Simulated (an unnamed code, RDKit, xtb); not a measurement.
# Isomers of C4H5F2NSi, a sample narrowed down, part 2 of 2

Which of a sample of isomers of C4H5F2NSi is the most stable in the gas at 298.15 K, and what are its properties? The sample is small against all isomers, and the most stable one of this formula need not be in it.

xtb, the unnamed code and PySCF; isolated molecules. The steps go on from the part before.

### 10 c945a at MP2/def2-TZVPP

Input file input.yaml:

```yaml
basis:
  gaussian:
    orbitals: def2-TZVPP
crystal:
  periodic: [false, false, false]
  atoms:
    - {symbol: C, position_ang: [-2.614169, 0.832899, 0.774335]}
    - {symbol: C, position_ang: [-1.935768, -0.383081, 1.086292]}
    - {symbol: C, position_ang: [-0.608870, -0.563612, 0.847928]}
    - {symbol: C, position_ang: [0.294224, 0.423383, 0.192093]}
    - {symbol: F, position_ang: [1.564659, 1.018567, -2.301385]}
    - {symbol: F, position_ang: [1.019556, -1.496508, -1.781838]}
    - {symbol: "N", position_ang: [-3.158783, 1.840151, 0.507704]}
    - {symbol: Si, position_ang: [0.454689, 0.026601, -1.641263]}
    - {symbol: H, position_ang: [-2.534868, -1.186929, 1.542666]}
    - {symbol: H, position_ang: [-0.175662, -1.543185, 1.110336]}
    - {symbol: H, position_ang: [1.317790, 0.395411, 0.621366]}
    - {symbol: H, position_ang: [-0.095888, 1.460691, 0.270759]}
    - {symbol: H, position_ang: [-0.821280, 0.135290, -2.401839]}
correlation:
  method: mp2
  frozen_orbitals: {Si: 5, F: 1, C: 1, "N": 1, H: 0}
```

Started as:

```bash
$ dft run input.yaml --threads 4 --pin off --max-ram 7830MiB --events-out events.jsonl --progress --plain --runs-dir runs
```

Log:

```text
Warning: RAYON_NUM_THREADS=4 ignored (pool sized by the plan → 4); use --threads N
Functional definition: HF
  name "HF"
  exchange = exact_x
  correlation = 0
2011 factors; integrals over basis functions are off by at most 1.2e-3 eV
mean field evaluation 1: about -18958.4944 eV, gradient 5.0e1 eV
mean field evaluation 2: about -18958.9078 eV, gradient 5.1e1 eV
mean field evaluation 4: about -18964.5688 eV, gradient 6.8e0 eV
mean field evaluation 8: about -18964.7325 eV, gradient 6.2e-1 eV
mean field -18964.73411082 eV, -696.9411238143 hartree, gradient 5.7e-6 eV, S^2 0.000000; 0 other end points of the search recorded, 0 dependent functions left out; unrestricted orbitals would lower it
mean field evaluation 16: about -18964.7059 eV, gradient 2.6e0 eV
12 core orbitals not correlated: weight in the atoms' cores, before any rotation towards them, 1.000 or more for the frozen orbitals, at most 0.000 for the correlated occupied ones
reference -18964.73411082 eV, -696.9411238143 hartree; 22, 22 occupied and 295, 295 virtual orbitals, 2011 factors
second order -39.21967264 eV of doubles, -0.00000000 eV of singles
Total energy: -19003.95378346 eV, -698.3824201998 hartree
```

Run time: 9 s. Hardware: 4 threads of Arm Neoverse V1, shared host; peak memory 1.1 GiB.

### 11 c795a at CCSD(T)/def2-SVP

Input file input.yaml:

```yaml
crystal:
  periodic: [false, false, false]
  atoms:
    - {symbol: C, position_ang: [-1.753862, -0.703066, 2.532856]}
    - {symbol: C, position_ang: [-1.783605, 0.638782, 2.870459]}
    - {symbol: C, position_ang: [-0.854868, 1.284270, 1.996951]}
    - {symbol: C, position_ang: [-0.287645, 0.342472, 1.156756]}
    - {symbol: F, position_ang: [0.907923, -3.077477, 1.590635]}
    - {symbol: F, position_ang: [-0.589494, 2.595239, 1.988771]}
    - {symbol: N, position_ang: [-0.849719, -0.893675, 1.489303]}
    - {symbol: Si, position_ang: [-0.385478, -2.453793, 0.809049]}
    - {symbol: H, position_ang: [0.009330, -2.221915, -0.611129]}
    - {symbol: H, position_ang: [-1.542981, -3.372044, 1.018795]}
    - {symbol: H, position_ang: [-2.311669, -1.548840, 2.950568]}
    - {symbol: H, position_ang: [-2.398043, 1.117121, 3.640182]}
    - {symbol: H, position_ang: [0.454792, 0.453896, 0.360534]}
basis:
  gaussian:
    orbitals: def2-SVP
correlation:
  method: ccsd_t
  frozen_orbitals: {Si: 5, F: 1, C: 1, "N": 1, H: 0}
```

Started as:

```bash
$ dft run input.yaml --threads 4 --pin off --max-ram 7830MiB --events-out events.jsonl --progress --plain --runs-dir runs
```

Log, cut to the lines that bear on the results:

```text
Warning: RAYON_NUM_THREADS=4 ignored (pool sized by the plan → 4); use --threads N
[... 2 set-up lines as earlier in the session ...]
[...]
1410 factors; integrals over basis functions are off by at most 1.3e-3 eV
[...]
mean field -18946.93215470 eV, -696.2869139934 hartree, gradient 1.4e-6 eV, S^2 0.000000; 0 other end points of the search recorded, 0 dependent functions left out; unrestricted orbitals would lower it
12 core orbitals not correlated: weight in the atoms' cores, before any rotation towards them, 1.000 or more for the frozen orbitals, at most 0.000 for the correlated occupied ones
reference -18946.93215470 eV, -696.2869139934 hartree; 22, 22 occupied and 107, 107 virtual orbitals, 1410 factors
second order -31.20359928 eV of doubles, -0.00000000 eV of singles
cycle   1  -31.30764965 eV  change   -1.0e-1 eV  update   1.3e-1
[...]
cycle   9  -32.30594702 eV  change   -2.9e-5 eV  update   4.3e-5
perturbative correction -1.06858225 eV, -0.0392696733 hartree
Total energy: -18980.30668397 eV, -697.5134053221 hartree
```

It took 29 s on 4 threads of Arm Neoverse V1, shared host; peak memory 1.2 GiB.

For c945a, c795a the log finds that unrestricted Hartree-Fock orbitals lie lower, a sign to watch the closed-shell reference there.

### 12 Free energies and the winner

Energies in kcal/mol from c945a; G adds the thermal terms to the CCSD(T)/def2-SVP + MP2/def2-TZVPP - MP2/def2-SVP energy. The columns left of the relaxed level are at the tight-binding geometries.

```tsv
label	SMILES	spin	r2SCAN-D4/def2-SVP	PBE-D3(BJ)/def2-SVP	HF/def2-SVP	MP2/def2-SVP	CCSD(T)/def2-SVP + MP2/def2-TZVPP - MP2/def2-SVP	G	share at equilibrium	T1
c945a	N#C/C=C\C[SiH](F)F	singlet	0.0	0.0	0.0	0.0	0.0	0.0	100.0 %	0.013
c795a	F[SiH2]n1ccc(F)c1	singlet	20.9	17.0	30.6	29.7	33.6	35.7	< 0.1 %	0.012
c945at	[N][C][CH][CH][CH2][SiH]([F])[F] ‡	triplet	79.2	57.6	35.7	77.7	65.0	61.8	< 0.1 %	0.026
```

‡ marks the bonded skeleton alone, with all bonds drawn single: no Lewis structure was assigned that passes a check against the bond lengths.

Lowest found: c945a, `N#C/C=C\C[SiH](F)F`, a singlet. Bond lengths: C1–C2 1.427 Å, C2–C3 1.360 Å, C3–C4 1.490 Å, C1–N7 1.176 Å, C4–Si8 1.883 Å, F5–Si8 1.628 Å, F6–Si8 1.631 Å, C2–H9 1.102 Å, C3–H10 1.103 Å, C4–H11 1.110 Å, C4–H12 1.111 Å, Si8–H13 1.489 Å. Some angles: C1–C2–C3 122.6°, C2–C1–N7 179.1°, C2–C3–C4 125.5°, C3–C4–Si8 109.9°, C4–Si8–F5 108.9°, C4–Si8–F6 108.1°, F5–Si8–F6 107.3°, C1–C2–H9 117.0°, C3–C2–H9 120.4°, C2–C3–H10 117.4°.

```xyz
13

C    -2.6142    0.8329    0.7743
C    -1.9358   -0.3831    1.0863
C    -0.6089   -0.5636    0.8479
C     0.2942    0.4234    0.1921
F     1.5647    1.0186   -2.3014
F     1.0196   -1.4965   -1.7818
N    -3.1588    1.8402    0.5077
Si    0.4547    0.0266   -1.6413
H    -2.5349   -1.1869    1.5427
H    -0.1757   -1.5432    1.1103
H     1.3178    0.3954    0.6214
H    -0.0959    1.4607    0.2708
H    -0.8213    0.1353   -2.4018
```

### 13 What came out

This closing draws on all 2 parts.

```
                                 quantity                                                                    value
                   lowest structure found                                              N#C/C=C\C[SiH](F)F, singlet
                            next finalist                    F[SiH2]n1ccc(F)c1, singlet, 35.7 kcal/mol higher in G
share at equilibrium, among the finalists                                                                  100.0 %
                                   funnel  32 starts, 31 minima at GFN2-xTB, 6 screening runs, 3 relaxed, 3 ranked
```

**Reading.** The search ends on `N#C/C=C\C[SiH](F)F`. Among the finalists first place is clear (35.7 kcal/mol); structures outside the list aren't covered. r2SCAN-D4/def2-SVP, PBE-D3(BJ)/def2-SVP, HF/def2-SVP and MP2/def2-SVP already put its bonding pattern lowest among the structures in one piece. The search is not exhaustive (a finite list of starts, one conformer a finalist), so a lower isomer can't be ruled out. Only 13 drawn patterns were tried, so whole families of isomers are missing, and the result ranks this sample alone. The lowest isomer need not be the one that is made and kept in a bottle, which depends on barriers.
